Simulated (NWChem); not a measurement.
|  | SMILES | formula | geometry optimised at |
|---|---|---|---|
| A | C1COCO1 | C3H6O2 | B3LYP/6-31G* (spherical d) |
| B | C1C(C)C1 | C4H8 | PBE0/def2-SVP |
| C | C=CCC | C4H8 | PBE0/def2-SVP |
| D | O(C)CC=O | C3H6O2 | B3LYP/6-31G* (spherical d) |

Q: Rank by dipole moment, lowest first, as NWChem gives it at CAM-B3LYP/def2-TZVP. Flexible species stand in one conformer each, which need not be the lowest.

A: B (0.14 D), C (0.40 D), A (1.23 D), D (2.18 D)
